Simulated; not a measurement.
# W started on a Ga site in beta-gallia Ga2O3, 120 atoms, charge +2

Aim: let the atoms about the defect relax, then find its formation energy, its levels in the gap and its spin by PBEsol and HSE06.

Program: an electronic-structure code, PAW, plane waves. These are calculated values, not measurements.

## Step 1: The starting cell

120 atoms (47 Ga, 72 O, 1 W); a = 12.277 Å, b = 9.142 Å, c = 11.621 Å, α = 90.00°, β = 103.72°, γ = 90.00°. All atoms were shaken off their sites by about 0.02 Å along each axis; atoms next to an added one may be pushed further to make room. Defect site 1: (0.659, 0.333, 0.657). Starting moments add up to 1 μB.

Plan of the steps: (2) PBEsol relaxation at the single k point (¼, ¼, ¼), on 1 × NVIDIA GB200 with 8 threads of Arm Neoverse-V2; (3) HSE06 single point at the single k point (¼, ¼, ¼), on 1 × NVIDIA GB200 with 8 threads of Arm Neoverse-V2.

## Step 2: Relaxation of the positions (PBEsol)

File in.yaml:

```yaml
crystal:
  lattice:
    - [12.277475, 0.000000, 0.000875]
    - [0.000000, 9.141769, 0.000000]
    - [-2.757181, 0.000000, 11.289146]
  atoms:
    - { symbol: Ga, position: [0.407926, 0.169353, 0.105100] }
    - { symbol: Ga, position: [0.405615, 0.171448, 0.600620] }
    - { symbol: Ga, position: [0.412500, 0.500006, 0.101250] }
    - { symbol: Ga, position: [0.409946, 0.495185, 0.605246] }
    - { symbol: Ga, position: [0.408614, 0.834338, 0.102145] }
    - { symbol: Ga, position: [0.406777, 0.830961, 0.595982] }
    - { symbol: Ga, position: [0.159714, 0.166876, 0.157023] }
    - { symbol: Ga, position: [0.158000, 0.167477, 0.656907] }
    - { symbol: Ga, position: [0.158338, 0.501412, 0.155658] }
    - { symbol: Ga, position: [0.159831, 0.501816, 0.658609] }
    - { symbol: Ga, position: [0.159764, 0.836912, 0.156705] }
    - { symbol: Ga, position: [0.159142, 0.831601, 0.654859] }
    - { symbol: Ga, position: [0.090466, 0.000527, 0.397593] }
    - { symbol: Ga, position: [0.091079, 0.999024, 0.898606] }
    - { symbol: Ga, position: [0.091696, 0.339294, 0.397252] }
    - { symbol: Ga, position: [0.089728, 0.338347, 0.900050] }
    - { symbol: Ga, position: [0.087403, 0.667054, 0.394820] }
    - { symbol: Ga, position: [0.089319, 0.664436, 0.898706] }
    - { symbol: Ga, position: [0.909117, 0.006892, 0.102701] }
    - { symbol: Ga, position: [0.906933, 0.998791, 0.601416] }
    - { symbol: Ga, position: [0.907989, 0.330309, 0.102137] }
    - { symbol: Ga, position: [0.908207, 0.333157, 0.600601] }
    - { symbol: Ga, position: [0.909408, 0.668114, 0.103640] }
    - { symbol: Ga, position: [0.908988, 0.667462, 0.601263] }
    - { symbol: Ga, position: [0.658129, 0.996785, 0.155846] }
    - { symbol: Ga, position: [0.658056, 0.000190, 0.659132] }
    - { symbol: Ga, position: [0.658162, 0.334246, 0.157764] }
    - { symbol: Ga, position: [0.656305, 0.668808, 0.156492] }
    - { symbol: Ga, position: [0.659530, 0.668705, 0.658934] }
    - { symbol: Ga, position: [0.339169, 0.997977, 0.341054] }
    - { symbol: Ga, position: [0.343717, 0.000601, 0.840449] }
    - { symbol: Ga, position: [0.340510, 0.330265, 0.341473] }
    - { symbol: Ga, position: [0.342096, 0.335503, 0.845437] }
    - { symbol: Ga, position: [0.340613, 0.667955, 0.343240] }
    - { symbol: Ga, position: [0.342999, 0.666666, 0.842490] }
    - { symbol: Ga, position: [0.591661, 0.169002, 0.398371] }
    - { symbol: Ga, position: [0.593335, 0.172486, 0.897574] }
    - { symbol: Ga, position: [0.590997, 0.502750, 0.399076] }
    - { symbol: Ga, position: [0.592123, 0.498497, 0.896279] }
    - { symbol: Ga, position: [0.586977, 0.832263, 0.394915] }
    - { symbol: Ga, position: [0.590180, 0.833768, 0.893570] }
    - { symbol: Ga, position: [0.839744, 0.168040, 0.343183] }
    - { symbol: Ga, position: [0.841024, 0.163278, 0.841843] }
    - { symbol: Ga, position: [0.840404, 0.502398, 0.342624] }
    - { symbol: Ga, position: [0.840910, 0.496145, 0.844453] }
    - { symbol: Ga, position: [0.841193, 0.835430, 0.344494] }
    - { symbol: Ga, position: [0.839177, 0.834133, 0.842741] }
    - { symbol: O, position: [0.334337, 0.165727, 0.445238] }
    - { symbol: O, position: [0.333457, 0.165764, 0.945574] }
    - { symbol: O, position: [0.335388, 0.496834, 0.448408] }
    - { symbol: O, position: [0.337483, 0.499078, 0.946724] }
    - { symbol: O, position: [0.336825, 0.833227, 0.447522] }
    - { symbol: O, position: [0.333655, 0.832893, 0.945450] }
    - { symbol: O, position: [0.327718, 0.162603, 0.219308] }
    - { symbol: O, position: [0.324691, 0.169822, 0.714732] }
    - { symbol: O, position: [0.325651, 0.500746, 0.219602] }
    - { symbol: O, position: [0.324782, 0.499148, 0.719660] }
    - { symbol: O, position: [0.325588, 0.833042, 0.221429] }
    - { symbol: O, position: [0.323156, 0.836785, 0.715844] }
    - { symbol: O, position: [0.006631, 0.164101, 0.373846] }
    - { symbol: O, position: [0.007231, 0.162744, 0.870590] }
    - { symbol: O, position: [0.004932, 0.498192, 0.369246] }
    - { symbol: O, position: [0.003645, 0.501226, 0.873263] }
    - { symbol: O, position: [0.005807, 0.834284, 0.373538] }
    - { symbol: O, position: [0.002099, 0.831960, 0.873886] }
    - { symbol: O, position: [0.165826, 0.998422, 0.057361] }
    - { symbol: O, position: [0.165492, 0.000106, 0.552982] }
    - { symbol: O, position: [0.167320, 0.337179, 0.055077] }
    - { symbol: O, position: [0.166638, 0.331721, 0.552562] }
    - { symbol: O, position: [0.166533, 0.668979, 0.055603] }
    - { symbol: O, position: [0.163044, 0.665797, 0.553965] }
    - { symbol: O, position: [0.830775, 0.998371, 0.443943] }
    - { symbol: O, position: [0.837055, 0.000092, 0.944160] }
    - { symbol: O, position: [0.834609, 0.332286, 0.442012] }
    - { symbol: O, position: [0.835257, 0.331081, 0.942098] }
    - { symbol: O, position: [0.837114, 0.668251, 0.447432] }
    - { symbol: O, position: [0.831283, 0.670027, 0.944483] }
    - { symbol: O, position: [0.174475, 0.000517, 0.282877] }
    - { symbol: O, position: [0.177209, 0.001986, 0.782246] }
    - { symbol: O, position: [0.175849, 0.332168, 0.281211] }
    - { symbol: O, position: [0.171380, 0.333181, 0.783020] }
    - { symbol: O, position: [0.175481, 0.668496, 0.283007] }
    - { symbol: O, position: [0.176389, 0.667478, 0.783921] }
    - { symbol: O, position: [0.827155, 0.000335, 0.217279] }
    - { symbol: O, position: [0.824706, 0.000977, 0.719315] }
    - { symbol: O, position: [0.828513, 0.333744, 0.218839] }
    - { symbol: O, position: [0.827759, 0.334390, 0.716559], spin: 0.143 }
    - { symbol: O, position: [0.826776, 0.670340, 0.218723] }
    - { symbol: O, position: [0.826827, 0.666625, 0.718722] }
    - { symbol: O, position: [0.495927, 0.997367, 0.128318] }
    - { symbol: O, position: [0.497322, 0.997436, 0.626587] }
    - { symbol: O, position: [0.494952, 0.332654, 0.128528] }
    - { symbol: O, position: [0.495257, 0.332650, 0.629205], spin: 0.143 }
    - { symbol: O, position: [0.498409, 0.664352, 0.127299] }
    - { symbol: O, position: [0.495197, 0.667519, 0.628886] }
    - { symbol: O, position: [0.501963, 0.998680, 0.369772] }
    - { symbol: O, position: [0.502721, 0.997610, 0.871554] }
    - { symbol: O, position: [0.501550, 0.336533, 0.372960] }
    - { symbol: O, position: [0.503118, 0.332203, 0.872289] }
    - { symbol: O, position: [0.502424, 0.664586, 0.373307] }
    - { symbol: O, position: [0.505278, 0.669003, 0.871182] }
    - { symbol: O, position: [0.666479, 0.169676, 0.051367] }
    - { symbol: O, position: [0.663971, 0.169197, 0.555871], spin: 0.143 }
    - { symbol: O, position: [0.662886, 0.505446, 0.050590] }
    - { symbol: O, position: [0.666627, 0.500484, 0.551592], spin: 0.143 }
    - { symbol: O, position: [0.664665, 0.837832, 0.053381] }
    - { symbol: O, position: [0.666343, 0.829301, 0.554333] }
    - { symbol: O, position: [0.673979, 0.167580, 0.277954] }
    - { symbol: O, position: [0.672808, 0.169485, 0.781267], spin: 0.143 }
    - { symbol: O, position: [0.673202, 0.501398, 0.280133] }
    - { symbol: O, position: [0.672198, 0.501634, 0.781475], spin: 0.143 }
    - { symbol: O, position: [0.670593, 0.830481, 0.281607] }
    - { symbol: O, position: [0.675327, 0.830689, 0.782810] }
    - { symbol: O, position: [0.995487, 0.166784, 0.128703] }
    - { symbol: O, position: [0.995131, 0.170637, 0.627545] }
    - { symbol: O, position: [0.998160, 0.501464, 0.127737] }
    - { symbol: O, position: [0.996290, 0.500491, 0.626782] }
    - { symbol: O, position: [0.996129, 0.833427, 0.126262] }
    - { symbol: O, position: [0.998478, 0.834819, 0.623866] }
    - { symbol: W, position: [0.656756, 0.335914, 0.658518], spin: 0.143 }
  symmetry: { detect: false }
kpoints:
  mp_grid: { grid: [1, 1, 1], shift: [0.25, 0.25, 0.25] }
hamiltonian:
  xc: pbesol
total_charge: 2
magnetization:
  spin_polarized: true
scf:
  occupations: { method: fermi_dirac, width: 0.01 }
relax:
  f_tol: 0.03
  max_steps: 80
  escape_saddle: false
  adjacent_minimum: "off"
output:
  forces: true
  eigenvalues: true
  populations: true
  charged_corrections: { epsilon: 10.2 }
```

Started as:

```
> dft run in.yaml --threads 8 --pin off --max-ram 118750MiB --runs-dir r --events-out ev --progress --plain --backend cuda --devices 0, --max-vram 170GiB
```

Further steps of the session: Single point with HSE06.

What does the calculation give? Wanted: for each run, formation energy; host gap; top filled to lowest empty; moment.

As calculated:

| level | time | formation energy (eV) | host gap (eV) | top filled to lowest empty (eV) | moment (μB) |
| --- | --- | --- | --- | --- | --- |
| PBEsol, relaxation | 13 s (GPU) | -2.17 | 2.22 | 0.62 | 1.00 |
| HSE06 | 1.9 min (GPU) | -4.38 | 4.15 | 2.34 | 1.00 |

```
            quantity                             value
          relaxation  6 recorded steps, 2.78 eV gained
       largest shift                      0.12 Å (Ga4)
largest local moment                     +0.89 μB on W
```

Relaxation gains 2.78 eV, with shifts up to 0.12 Å (Ga4). Part of this undoes the random shake of the start. The formation energy at E_F = VBM goes from -2.17 eV (PBEsol) to -4.38 eV (HSE06), as the host gap goes from 2.22 to 4.15 eV. The reservoirs are the elements' reference phases; where the defect changes the composition, the value depends on that choice. HSE06 puts 1 localised level over 0.1 eV inside the gap, at 1.80 (filled) eV, the tightest of them shared by about 3 atoms. Spin–orbit coupling is left out, which matters for the band edges of the heavier elements here. The host's edges were read at Γ, so band-like levels at this k point need not coincide with them. Finite-cell errors of some tenths of an eV remain in such numbers. The dielectric constant of 10.2 in the correction is an assumed value.
